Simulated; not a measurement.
# Cs3La: what a guessed cell relaxes into, part 2 of 4

Where does this trial cell of Cs3La go when cell and atoms are let free?

DFT PBE, scalar-relativistic, plane waves, PAW.

## Step 3: A loose first relaxation

File input.yaml:

```yaml
crystal:
  lattice:
    - [7.72384821, 0.0, 0.0]
    - [-3.86192411, 6.68904877, 0.0]
    - [0.0, 0.0, 7.1695049]
  atoms:
    - { symbol: Cs, position: [0.315, 0.0, 0.25] }
    - { symbol: Cs, position: [0.315, 0.315, 0.75] }
    - { symbol: Cs, position: [0.0, 0.315, 0.25] }
    - { symbol: Cs, position: [0.685, 0.0, 0.75] }
    - { symbol: Cs, position: [0.685, 0.685, 0.25] }
    - { symbol: Cs, position: [0.0, 0.685, 0.75] }
    - { symbol: La, position: [0.0, 0.0, 0.0] }
    - { symbol: La, position: [0.0, 0.0, 0.5] }
basis:
  ecutwfc: 420
kpoints:
  mp_grid: { grid: [3, 3, 4] }
hamiltonian:
  xc: pbe
scf:
  occupations: { method: gaussian, width: 0.1 }
  lower_state_search: "off"
output:
  forces: true
  stress: true
  eigenvalues: true
relax:
  adjacent_minimum: "off"
  f_tol: 0.04
  max_steps: 70
  cell: { stress_tol: 0.4 }
```

Launch:

```console
> dft run input.yaml --threads 1 --pin off --max-ram 2560MiB --backend cpu --events-out ev --progress --plain --runs-dir out
```

The program printed:

```text
Warning: RAYON_NUM_THREADS=1 ignored (pool sized by the plan → 1); use --threads N
Engine: dft, aarch64-unknown-linux-gnu
Pseudopotentials: kind: paw
Pseudopotential: Cs, paw, valence charge 9, recommended cutoff 420 eV (normal), Cs.paw
Pseudopotential: La, paw, valence charge 11, recommended cutoff 420 eV (normal), La.paw
Functional definition: PBE
  parameter kappa = 0.804
  parameter beta = 0.06672455060314922
  exchange = pbe_x(kappa = kappa, mu = beta*pi^2/3)
  correlation = pbe_c(beta = beta)
Crystal: 8 atoms, lattice volume = 370.414 Å³
Basis set: ecut = 420 eV, 7301 PW (Γ), exchange–correlation on 108×108×96 points (8 copies of the dense FFT grid, shifted against one another)
Bands: 46, of which v1, the nominal top of the filled ones, is band 38 counted from 1 (37 counted from 0)
Symmetry: 24 space group operations
Space group: P63/mcm (ITA 193), of the structure as read, at distance tolerance 7.2e-5 Å
k-points: 9 of 36
Non-local potential: Cs, projectors of the file, l = 0: 3, l = 1: 2, l = 2: 2, l = 3: 2
Non-local potential: La, projectors of the file, l = 0: 3, l = 1: 2, l = 2: 2, l = 3: 3
PAW form: soft (Blöchl's): semilocal exchange-correlation on the pseudo side does not see the compensation charge
PAW one-centre angular grid: Cs, 194 points (default); XC on 64 Gauss nodes
PAW one-centre angular grid: La, 590 points (default); XC on 64 Gauss nodes
Initial density: superposition of atomic densities (neutral atoms: chi_scale 0, normalization atom), corrected by the library's trained network
Initial wavefunctions: pseudopotential atomic-orbital guess
Functional: x = pbe(κ = 0.804, μ = 0.2195149727645171), c = pbe(β = 0.06672455060314922)
SCF iter   1: F=—  HF=-46514.889009 eV  |F-HF|=—  |Δ(HF+E_count)|=         —  Δρ=1.05e-2  dr2=1.24e0  ethr=1.77e-3  ⟨swp⟩=14.3  Hψ=2830  notcnv=0
preconditioner: auto → Kerker (q_TF=auto, 2.095 Å⁻¹)  [metal: Δε(μ)=0.027 eV  Ē_g=8.704 eV  σ=0.100 eV  W_gap=0.15  n_scr=70 (ndim 8)  ℏωp=13.4 eV  f_vac=0.000  D(μ)=17.47/eV (n_scr^D=150)]
SCF iter   2: F=—  HF=-46514.720483 eV  |F-HF|=—  |Δ(HF+E_count)|=   1.69e-1  Δρ=4.93e-3  dr2=1.88e-1  ethr=1.63e-3  ⟨swp⟩=4.2  Hψ=649  notcnv=0  defer=9
SCF iter   3: F=—  HF=-46514.704555 eV  |F-HF|=—  |Δ(HF+E_count)|=   1.59e-2  Δρ=1.95e-3  dr2=3.06e-2  ethr=2.48e-4  ⟨swp⟩=3.6  Hψ=730  notcnv=0  defer=9
SCF iter   4: F=—  HF=-46514.707752 eV  |F-HF|=—  |Δ(HF+E_count)|=   3.20e-3  Δρ=6.25e-4  dr2=3.69e-3  ethr=4.02e-5  ⟨swp⟩=3.0  Hψ=702  notcnv=0  defer=8
SCF iter   5: F=—  HF=-46514.709145 eV  |F-HF|=—  |Δ(HF+E_count)|=   1.39e-3  Δρ=2.01e-4  dr2=3.22e-4  ethr=4.85e-6  ⟨swp⟩=2.3  Hψ=710  notcnv=0  defer=8
SCF iter   6: F=—  HF=-46514.709225 eV  |F-HF|=—  |Δ(HF+E_count)|=   7.98e-5  Δρ=7.18e-5  dr2=6.10e-5  ethr=4.24e-7  ⟨swp⟩=2.7  Hψ=763  notcnv=0  defer=8
SCF iter   7: F=—  HF=-46514.709313 eV  |F-HF|=—  |Δ(HF+E_count)|=   8.80e-5  Δρ=2.37e-5  dr2=9.96e-6  ethr=8.02e-8  ⟨swp⟩=2.2  Hψ=572  notcnv=0  defer=8
SCF iter   8: F=—  HF=-46514.709314 eV  |F-HF|=—  |Δ(HF+E_count)|=   1.02e-6  Δρ=8.32e-6  dr2=1.05e-6  ethr=1.31e-8  ⟨swp⟩=2.3  Hψ=607  notcnv=0  defer=8
SCF iter   9: F=-46514.709314 eV  HF=-46514.709314 eV  |F-HF|=4.90e-9  |Δ(HF+E_count)|=   7.05e-8  Δρ=2.04e-6  dr2=2.74e-8  ethr=1.32e-10  ⟨swp⟩=12.9  Hψ=2598  notcnv=0
SCF 1 converged in 9 iterations: F = -46514.709314 eV  dr2 = 2.74e-8
relax step   1: F+E_penalty+E_count = -46514.70931362 eV  Δ(F+E_penalty+E_count) = +0.000e0 eV  max|allowed force component| = 1.833e0 eV/Å  Δτ_max = 0.0000 Å  P = +6.707 GPa  Ω = 370.414 Å³  (9 SCF iters, dr2 threshold 1.00e-7 eV, accepted)
Crystal: 8 atoms, lattice volume = 408.445 Å³
Basis set: ecut = 420 eV, 7951 PW (Γ), exchange–correlation on 108×108×96 points (8 copies of the dense FFT grid, shifted against one another)
Initial density: handed on by an earlier stage of this run
Initial wavefunctions: those handed on with the density
SCF iter   1: F=—  HF=-46518.853821 eV  |F-HF|=—  |Δ(HF+E_count)|=         —  Δρ=1.73e-2  dr2=9.83e0  ethr=3.10e-3  ⟨swp⟩=11.7  Hψ=2190  notcnv=0
preconditioner: auto → Kerker (q_TF=auto, 2.061 Å⁻¹)  [metal: Δε(μ)=0.044 eV  Ē_g=8.781 eV  σ=0.100 eV  W_gap=0.24  n_scr=70 (ndim 8)  ℏωp=12.7 eV  f_vac=0.000  D(μ)=17.89/eV (n_scr^D=150)]
SCF iter   2: F=—  HF=-46517.637077 eV  |F-HF|=—  |Δ(HF+E_count)|=    1.22e0  Δρ=9.12e-3  dr2=2.67e0  ethr=3.10e-3  ⟨swp⟩=5.7  Hψ=735  notcnv=0  defer=8
preconditioner: auto → Resta (q_TF=auto, 2.061 Å⁻¹)  ε∞=3.2  [insulator: Δε(μ)=0.099 eV  Ē_g=8.576 eV  σ=0.100 eV  W_gap=0.52  n_scr=70 (ndim 8)  ℏωp=12.7 eV  f_vac=0.000  D(μ)=12.48/eV (n_scr^D=82)  ε∞_Penn≈3.2]
SCF iter   3: F=—  HF=-46517.300649 eV  |F-HF|=—  |Δ(HF+E_count)|=   3.36e-1  Δρ=3.58e-3  dr2=1.88e-1  ethr=3.10e-3  ⟨swp⟩=6.0  Hψ=825  notcnv=0  defer=6
SCF iter   4: F=—  HF=-46517.303851 eV  |F-HF|=—  |Δ(HF+E_count)|=   3.20e-3  Δρ=3.01e-3  dr2=1.44e-1  ethr=2.48e-4  ⟨swp⟩=6.3  Hψ=1113  notcnv=0  defer=6
SCF iter   5: F=—  HF=-46517.288237 eV  |F-HF|=—  |Δ(HF+E_count)|=   1.56e-2  Δρ=1.64e-3  dr2=4.48e-2  ethr=1.89e-4  ⟨swp⟩=3.9  Hψ=561  notcnv=0  defer=5
SCF iter   6: F=—  HF=-46517.282956 eV  |F-HF|=—  |Δ(HF+E_count)|=   5.28e-3  Δρ=1.97e-4  dr2=3.79e-4  ethr=5.89e-5  ⟨swp⟩=4.2  Hψ=605  notcnv=0  defer=5
SCF iter   7: F=—  HF=-46517.283045 eV  |F-HF|=—  |Δ(HF+E_count)|=   8.96e-5  Δρ=8.06e-5  dr2=6.99e-5  ethr=4.98e-7  ⟨swp⟩=2.8  Hψ=802  notcnv=0  defer=5
SCF iter   8: F=—  HF=-46517.283047 eV  |F-HF|=—  |Δ(HF+E_count)|=   1.60e-6  Δρ=5.09e-5  dr2=5.05e-5  ethr=9.20e-8  ⟨swp⟩=2.0  Hψ=491  notcnv=0  defer=5
SCF iter   9: F=—  HF=-46517.283041 eV  |F-HF|=—  |Δ(HF+E_count)|=   5.67e-6  Δρ=9.97e-6  dr2=1.55e-6  ethr=6.65e-8  ⟨swp⟩=2.0  Hψ=461  notcnv=0  defer=5
SCF iter  10: F=-46517.283041 eV  HF=-46517.283041 eV  |F-HF|=3.58e-8  |Δ(HF+E_count)|=   8.00e-8  Δρ=2.08e-6  dr2=4.05e-8  ethr=1.05e-9  ⟨swp⟩=17.1  Hψ=2969  notcnv=0
SCF 2 converged in 10 iterations: F = -46517.283041 eV  dr2 = 4.05e-8
relax step   2: F+E_penalty+E_count = -46517.28304092 eV  Δ(F+E_penalty+E_count) = -2.574e0 eV  max|allowed force component| = 8.756e-1 eV/Å  Δτ_max = 0.1943 Å  P = +3.338 GPa  Ω = 408.445 Å³  energy of the carried Pulay correction = -4.760e-4 eV  (10 SCF iters, dr2 threshold 8.00e-7 eV, accepted)
Crystal: 8 atoms, lattice volume = 453.865 Å³
Basis set: ecut = 420 eV, 8857 PW (Γ), exchange–correlation on 108×108×96 points (8 copies of the dense FFT grid, shifted against one another)
SCF iter   1: F=—  HF=-46519.291329 eV  |F-HF|=—  |Δ(HF+E_count)|=         —  Δρ=9.78e-3  dr2=3.51e0  ethr=3.10e-3  ⟨swp⟩=11.6  Hψ=2320  notcnv=0
preconditioner: auto → Kerker (q_TF=auto, 2.026 Å⁻¹)  [metal: Δε(μ)=0.075 eV  Ē_g=8.576 eV  σ=0.100 eV  W_gap=0.36  n_scr=70 (ndim 8)  ℏωp=12.1 eV  f_vac=0.000  D(μ)=11.57/eV (n_scr^D=70)]
SCF iter   2: F=—  HF=-46518.853267 eV  |F-HF|=—  |Δ(HF+E_count)|=   4.38e-1  Δρ=5.44e-3  dr2=1.01e0  ethr=3.10e-3  ⟨swp⟩=5.3  Hψ=687  notcnv=0  defer=5
SCF iter   3: F=—  HF=-46518.717201 eV  |F-HF|=—  |Δ(HF+E_count)|=   1.36e-1  Δρ=1.27e-3  dr2=1.30e-2  ethr=1.32e-3  ⟨swp⟩=6.0  Hψ=701  notcnv=0  defer=5
SCF iter   4: F=—  HF=-46518.721402 eV  |F-HF|=—  |Δ(HF+E_count)|=   4.20e-3  Δρ=7.50e-4  dr2=5.61e-3  ethr=1.71e-5  ⟨swp⟩=4.6  Hψ=1060  notcnv=0  defer=2
SCF iter   5: F=—  HF=-46518.720895 eV  |F-HF|=—  |Δ(HF+E_count)|=   5.07e-4  Δρ=3.41e-4  dr2=1.38e-3  ethr=7.39e-6  ⟨swp⟩=4.4  Hψ=954  notcnv=0  defer=1
SCF iter   6: F=—  HF=-46518.720785 eV  |F-HF|=—  |Δ(HF+E_count)|=   1.10e-4  Δρ=1.81e-4  dr2=3.58e-4  ethr=1.82e-6  ⟨swp⟩=1.9  Hψ=446  notcnv=0  defer=1
SCF iter   7: F=—  HF=-46518.720760 eV  |F-HF|=—  |Δ(HF+E_count)|=   2.54e-5  Δρ=2.48e-5  dr2=8.89e-6  ethr=4.71e-7  ⟨swp⟩=2.8  Hψ=785  notcnv=0  defer=1
SCF iter   8: F=—  HF=-46518.720761 eV  |F-HF|=—  |Δ(HF+E_count)|=   1.83e-6  Δρ=1.63e-5  dr2=2.94e-6  ethr=1.17e-8  ⟨swp⟩=2.4  Hψ=773  notcnv=0  defer=1
SCF iter   9: F=-46518.720761 eV  HF=-46518.720761 eV  |F-HF|=2.34e-7  |Δ(HF+E_count)|=   2.79e-7  Δρ=4.97e-6  dr2=3.25e-7  ethr=1.05e-9  ⟨swp⟩=16.0  Hψ=3132  notcnv=0
SCF 3 converged in 9 iterations: F = -46518.720761 eV  dr2 = 3.25e-7
relax step   3: F+E_penalty+E_count = -46518.72076095 eV  Δ(F+E_penalty+E_count) = -1.438e0 eV  max|allowed force component| = 5.935e-1 eV/Å  Δτ_max = 0.1343 Å  P = +2.086 GPa  Ω = 453.865 Å³  energy of the carried Pulay correction = -9.873e-4 eV  (9 SCF iters, dr2 threshold 8.00e-7 eV, accepted)
[... from here on, the SCF cycles and remarks between the steps are left out ...]
relax step   4: F+E_penalty+E_count = -46519.81960003 eV  Δ(F+E_penalty+E_count) = -1.099e0 eV  max|allowed force component| = 3.709e-1 eV/Å  Δτ_max = 0.1640 Å  P = +1.523 GPa  Ω = 495.606 Å³  energy of the carried Pulay correction = -1.411e-3 eV  (9 SCF iters, dr2 threshold 8.00e-7 eV, accepted)
relax step   5: F+E_penalty+E_count = -46520.51760903 eV  Δ(F+E_penalty+E_count) = -6.980e-1 eV  max|allowed force component| = 1.491e-1 eV/Å  Δτ_max = 0.1465 Å  P = +0.819 GPa  Ω = 543.098 Å³  energy of the carried Pulay correction = -1.846e-3 eV  (9 SCF iters, dr2 threshold 8.00e-7 eV, accepted)
relax step   6: F+E_penalty+E_count = -46520.75212951 eV  Δ(F+E_penalty+E_count) = -2.345e-1 eV  max|allowed force component| = 7.212e-3 eV/Å  Δτ_max = 0.0888 Å  P = +0.131 GPa  Ω = 592.088 Å³  energy of the carried Pulay correction = -2.252e-3 eV  (8 SCF iters, dr2 threshold 8.00e-7 eV, accepted)
relax step   7: F+E_penalty+E_count = -46520.87434355 eV  Δ(F+E_penalty+E_count) = -1.222e-1 eV  max|allowed force component| = 7.355e-3 eV/Å  Δτ_max = 0.0000 Å  P = +0.387 GPa  Ω = 592.088 Å³  stress off target by 5.67e-1 GPa  SCF on the basis re-selected at this cell (its energy is not comparable with the rows above)  (8 SCF iters)
relax step   8: F+E_penalty+E_count = -46520.96219848 eV  Δ(F+E_penalty+E_count) = -8.785e-2 eV  max|allowed force component| = 5.086e-2 eV/Å  Δτ_max = 0.0067 Å  P = +0.127 GPa  Ω = 625.683 Å³  energy of the carried Pulay correction = -2.752e-4 eV  (7 SCF iters, dr2 threshold 8.00e-7 eV, accepted)
relax step   9: F+E_penalty+E_count = -46521.07787636 eV  Δ(F+E_penalty+E_count) = -1.157e-1 eV  max|allowed force component| = 4.870e-2 eV/Å  Δτ_max = 0.1001 Å  P = -0.027 GPa  Ω = 663.008 Å³  energy of the carried Pulay correction = -7.207e-4 eV  (8 SCF iters, dr2 threshold 1.62e-7 eV, accepted)
relax step  10: F+E_penalty+E_count = -46521.20453342 eV  Δ(F+E_penalty+E_count) = -1.267e-1 eV  max|allowed force component| = 2.241e-3 eV/Å  Δτ_max = 0.1284 Å  P = -0.018 GPa  Ω = 686.682 Å³  energy of the carried Pulay correction = -9.893e-4 eV  (10 SCF iters, dr2 threshold 1.48e-7 eV, accepted)
relax step  11: F+E_penalty+E_count = -46521.32420979 eV  Δ(F+E_penalty+E_count) = -1.197e-1 eV  max|allowed force component| = 8.780e-4 eV/Å  Δτ_max = 0.0675 Å  P = +0.062 GPa  Ω = 693.756 Å³  energy of the carried Pulay correction = -1.076e-3 eV  (11 SCF iters, accepted)
relax step  12: F+E_penalty+E_count = -46521.41205477 eV  Δ(F+E_penalty+E_count) = -8.784e-2 eV  max|allowed force component| = 3.737e-3 eV/Å  Δτ_max = 0.0605 Å  P = +0.175 GPa  Ω = 700.934 Å³  energy of the carried Pulay correction = -1.164e-3 eV  (11 SCF iters, accepted)
relax step  13: F+E_penalty+E_count = -46521.45366454 eV  Δ(F+E_penalty+E_count) = -4.161e-2 eV  max|allowed force component| = 2.828e-2 eV/Å  Δτ_max = 0.0709 Å  P = +0.114 GPa  Ω = 727.471 Å³  energy of the carried Pulay correction = -1.435e-3 eV  (11 SCF iters, accepted)
Basis set: ecut = 420 eV, 14175 PW (Γ), exchange–correlation on 160×160×90 points (8 copies of the dense FFT grid, shifted against one another)
iter 1 solved again at ethr=1.43e-5 eV; its pass at ethr=3.10e-3 eV (dr2=1.09e-2 eV) is discarded
SCF iter   1: F=—  HF=-46521.527391 eV  |F-HF|=—  |Δ(HF+E_count)|=         —  Δρ=5.06e-4  dr2=4.42e-4  ethr=1.43e-5  ⟨swp⟩=5.9  Hψ=3275  notcnv=0
eigensolver tolerance schedule: the retry pair's looser diagonalisation over-reported the residual by 23.60 of it (diagonalisation noise at 0.12 of the residual, at the tolerance the schedule requests for it); recorded, not acted on — ethr = c·dr2/N_el stays at c = 1.0e-1
preconditioner: auto → Kerker (q_TF=auto, 1.872 Å⁻¹)  [metal: Δε(μ)=0.016 eV  Ē_g=1.103 eV  σ=0.100 eV  W_gap=0.09  n_scr=68 (ndim 8)  ℏωp=4.8 eV  f_vac=0.000  D(μ)=13.56/eV (n_scr^D=68)]
SCF iter   2: F=—  HF=-46521.527941 eV  |F-HF|=—  |Δ(HF+E_count)|=   5.50e-4  Δρ=2.77e-4  dr2=1.75e-4  ethr=5.81e-7  ⟨swp⟩=2.3  Hψ=764  notcnv=0
SCF iter   3: F=—  HF=-46521.528116 eV  |F-HF|=—  |Δ(HF+E_count)|=   1.75e-4  Δρ=1.19e-4  dr2=4.05e-5  ethr=2.30e-7  ⟨swp⟩=2.0  Hψ=510  notcnv=0
SCF iter   4: F=—  HF=-46521.528176 eV  |F-HF|=—  |Δ(HF+E_count)|=   5.98e-5  Δρ=6.77e-6  dr2=3.06e-6  ethr=5.33e-8  ⟨swp⟩=2.1  Hψ=728  notcnv=0
SCF iter   5: F=—  HF=-46521.528270 eV  |F-HF|=—  |Δ(HF+E_count)|=   9.48e-5  Δρ=4.79e-6  dr2=1.56e-6  ethr=4.03e-9  ⟨swp⟩=2.6  Hψ=457  notcnv=0
SCF iter   6: F=—  HF=-46521.528270 eV  |F-HF|=—  |Δ(HF+E_count)|=   8.19e-8  Δρ=8.98e-7  dr2=2.65e-8  ethr=2.05e-9  ⟨swp⟩=1.7  Hψ=462  notcnv=0
SCF iter   7: F=—  HF=-46521.528270 eV  |F-HF|=—  |Δ(HF+E_count)|=   1.37e-8  Δρ=4.65e-7  dr2=1.71e-8  ethr=6.74e-12  ⟨swp⟩=31.9  Hψ=2684  notcnv=0
SCF iter   8: F=-46521.528270 eV  HF=-46521.528270 eV  |F-HF|=1.96e-10  |Δ(HF+E_count)|=   1.11e-9  Δρ=1.89e-7  dr2=1.44e-9  ethr=6.74e-12  ⟨swp⟩=15.9  Hψ=1627  notcnv=0
SCF 14 converged in 8 iterations: F = -46521.528270 eV  dr2 = 1.44e-9
relax step  14: F+E_penalty+E_count = -46521.52827034 eV  Δ(F+E_penalty+E_count) = -7.461e-2 eV  max|allowed force component| = 2.789e-2 eV/Å  Δτ_max = 0.0000 Å  P = +0.245 GPa  Ω = 727.471 Å³  stress off target by 3.31e-1 GPa  SCF on the basis re-selected at this cell (its energy is not comparable with the rows above)  (8 SCF iters)
basis re-selected at this cell: Δ(F+E_penalty+E_count) = -7.461e-2 eV, ΔP = +0.130 GPa vs the last step (what re-selecting the basis moved, of the pressure what is left beyond the Pulay correction that the steps carried, after the strain that the cell walked since its last selection, with what the two solves' SCF thresholds leave and, on support functions, any second-order correction that the steps lacked; it is no measure of the basis error at this ecutwfc). The dense FFT grid was sized anew with the basis: this SCF ran on 80×80×45 points, the steps before it on 64×64×54, so part of this shift can come from that change (see relax.cell in the input reference). This SCF's stress stands 3.31e-1 GPa from its target on what of the cell is left free (relax.cell.stress_tol is 4.00e-1 GPa) and its largest allowed force component is 2.79e-2 eV/Å (relax.f_tol is 4.00e-2 eV/Å): within both
SCF converged after 8 iterations
Free energy (F): -46521.528270 eV
Harris-Foulkes:  -46521.528270 eV  (|F-HF|=1.96e-10)
Internal energy: -46521.460635 eV  (E = F + TS)
E sigma→0 (E₀):  -46521.494453 eV
Entropy (-TS):   -0.067635 eV (-8.454 meV/atom)
Fermi energy:    3.236378 eV
--- Per-component energies (eV) ---
  E_band       = -757.366229
  E_kinetic    = 1233.250518
  E_local      = -4293.487206  (includes V_loc(G=0)·N_el)
  E_nonlocal   = 370.982816
  E_hartree    = 1612.212286
  E_xc         = -1315.738378
  E_vxc        = -1042.213424  (∫ρ·V_xc dr)
  E_paw        = -41232.276792  (= ΣΔE_a)
  E_vpaw       = -250.323267  (= ΣTr[D̂ρ^β])
  E_aug_tail   = -0.000009  (compensation charges beyond the density's cutoff)
  E_ewald      = -2896.403871
  E_smearing   = -0.067635  (= −TS)
  E_closure    = 0.000000  (closes the sum)
  Σ components = -46521.528270   (vs F -46521.528270, Δ=0.00e0)
--- Forces (eV/Å), atoms counted from 1 ---
  atom   1  Cs     0.02789241     0.00000000     0.00000000
  atom   2  Cs     0.01394621     0.02415554     0.00000000
  atom   3  Cs    -0.01394621     0.02415554     0.00000000
  atom   4  Cs    -0.02789241    -0.00000000     0.00000000
  atom   5  Cs    -0.01394621    -0.02415554     0.00000000
  atom   6  Cs     0.01394621    -0.02415554     0.00000000
  atom   7  La     0.00000000    -0.00000000     0.00000000
  atom   8  La    -0.00000000    -0.00000000     0.00000000
  max |Σ_I F_I| component: 1.04e-17 eV/Å
--- Stress (GPa, compression-positive) ---
        0.331416      -0.000000       0.000000
       -0.000000       0.331416       0.000000
        0.000000       0.000000       0.071315
  P = ⅓ Tr σ = 0.2447 GPa (2.447 kbar)
--- Band table (eV; the first three rows and the last of 9) ---
  k-point 0: bands = ["-30.1804", "-29.8235", "-20.4019", "-20.3949", "-20.3949", "-20.3813", "-20.3813", "-20.3747", "-14.8409", "-13.9326", "-13.9326", "-13.5783", "-13.5783", "-12.3540", "-7.3258", "-7.3252", "-7.3024", "-7.2866", "-7.2866", "-7.2668", "-7.2668", "-7.2219", "-7.2219", "-7.2184", "-7.2184", "-7.1717", "-7.1717", "-7.1492", "-7.1349", "-7.1349", "-7.1148", "-7.1048", "1.3317", "2.4357", "2.4766", "2.4766", "2.8054", "2.8054", "3.2595", "3.2825", "3.2825", "3.5672", "3.7744", "4.1347", "4.2649", "4.2649"]
  k-point 1: bands = ["-30.1307", "-29.8785", "-20.3978", "-20.3928", "-20.3928", "-20.3832", "-20.3832", "-20.3786", "-14.5277", "-13.8831", "-13.8831", "-13.6327", "-13.6327", "-12.7858", "-7.3162", "-7.3162", "-7.3119", "-7.3095", "-7.3095", "-7.3035", "-7.2799", "-7.2367", "-7.2367", "-7.1948", "-7.1948", "-7.1715", "-7.1449", "-7.1302", "-7.1302", "-7.1284", "-7.1226", "-7.1226", "1.6850", "2.7521", "2.7521", "3.0560", "3.0560", "3.0764", "3.3438", "3.4206", "3.4206", "3.4792", "3.6965", "4.1402", "4.1402", "4.2132"]
  k-point 2: bands = ["-30.0073", "-30.0073", "-20.3881", "-20.3881", "-20.3879", "-20.3879", "-20.3879", "-20.3879", "-13.7603", "-13.7603", "-13.7603", "-13.7603", "-13.7134", "-13.7134", "-7.3411", "-7.3411", "-7.3411", "-7.3411", "-7.2830", "-7.2830", "-7.2256", "-7.2256", "-7.2123", "-7.2123", "-7.2123", "-7.2123", "-7.1705", "-7.1705", "-7.1063", "-7.1063", "-7.1063", "-7.1063", "2.4974", "2.4974", "3.3155", "3.3155", "3.3155", "3.3155", "3.6271", "3.6271", "3.6271", "3.6271", "3.7170", "3.7170", "4.0477", "4.0477"]
  k-point 8: bands = ["-30.0073", "-30.0073", "-20.3880", "-20.3880", "-20.3880", "-20.3880", "-20.3878", "-20.3878", "-13.7603", "-13.7603", "-13.7603", "-13.7603", "-13.7134", "-13.7134", "-7.3385", "-7.3385", "-7.3244", "-7.3244", "-7.3244", "-7.3244", "-7.2152", "-7.2152", "-7.2151", "-7.2151", "-7.2151", "-7.2151", "-7.1268", "-7.1268", "-7.1268", "-7.1268", "-7.1115", "-7.1115", "2.6548", "2.6548", "3.0880", "3.0880", "3.0880", "3.0880", "3.5609", "3.5609", "3.5609", "3.5609", "3.8893", "3.8893", "3.8893", "3.8893"]
--- Relaxed structure (12 steps of the walk, 12 accepted, 2 SCFs on fresh bases) ---
  F+E_penalty+E_count = -46521.52827034 eV   max|allowed force component| = 2.789e-2 eV/Å   (the final SCF, on the basis selected at the relaxed cell)
  cell:  # Å, volume = 727.4706 Å³
    - [11.511349019020264, 4.302311411455267e-9, 0.0]
    - [-5.755674513236043, 9.96912068014947, 0.0]
    - [0.0, 0.0, 6.33916979191286]
  atoms:
    - { symbol: Cs, position: [0.3530479580360095, -3.1497680632826824e-19, 0.24999999999999997] }
    - { symbol: Cs, position: [0.3530479580360094, 0.3530479580360094, 0.7499999999999998] }
    - { symbol: Cs, position: [-5.551115123125783e-17, 0.3530479580360093, 0.24999999999999997] }
    - { symbol: Cs, position: [0.6469520419639908, 7.868191410646e-18, 0.7499999999999998] }
    - { symbol: Cs, position: [0.6469520419639908, 0.6469520419639908, 0.24999999999999997] }
    - { symbol: Cs, position: [5.551115123125783e-17, 0.6469520419639908, 0.7499999999999998] }
    - { symbol: La, position: [1.790044159814051e-18, 3.776607332009191e-18, -2.607930413264578e-34] }
    - { symbol: La, position: [1.790044159814051e-18, 3.776607332009191e-18, 0.49999999999999994] }
```

Run time: 6.7 min. Hardware: 1 thread of Arm Neoverse V1, shared host; peak memory 0.89 GiB.

The steps of the relaxation:

```csv
step,energy from step 1 (eV/cell),largest force component (eV/Å),pressure (GPa),volume (Å³)
1,0.0000,1.8333,6.71,370.41
2,-2.5737,0.8756,3.34,408.45
3,-4.0114,0.5935,2.09,453.87
4,-5.1103,0.3709,1.52,495.61
5,-5.8083,0.1491,0.82,543.10
6,-6.0428,0.0072,0.13,592.09
7,-6.1650,0.0074,0.39,592.09
8,-6.2529,0.0509,0.13,625.68
9,-6.3686,0.0487,-0.03,663.01
10,-6.4952,0.0022,-0.02,686.68
11,-6.6149,0.0009,0.06,693.76
12,-6.7027,0.0037,0.18,700.93
13,-6.7444,0.0283,0.11,727.47
14,-6.8190,0.0279,0.24,727.47
```

Step 1 is the start. Steps 7, 14 each repeat the geometry before them on a plane-wave basis chosen anew, so the energy can jump there without any move.

|  | before | after | change |
| --- | --- | --- | --- |
| a (Å) | 7.724 | 11.511 | +49.0 % |
| b (Å) | 7.724 | 11.511 | +49.0 % |
| c (Å) | 7.170 | 6.339 | -11.6 % |
| volume (Å³/atom) | 46.30 | 90.93 | +96.4 % |
| shortest distance (Å) | 3.022 | 3.170 | +4.9 % |
| space group (0.01 Å) | P6_3/mcm | P6_3/mcm | same |

The run keeps the 24 symmetry operations of the start, so it could not have lowered the symmetry.

(Part 2 of 4 ends here.)
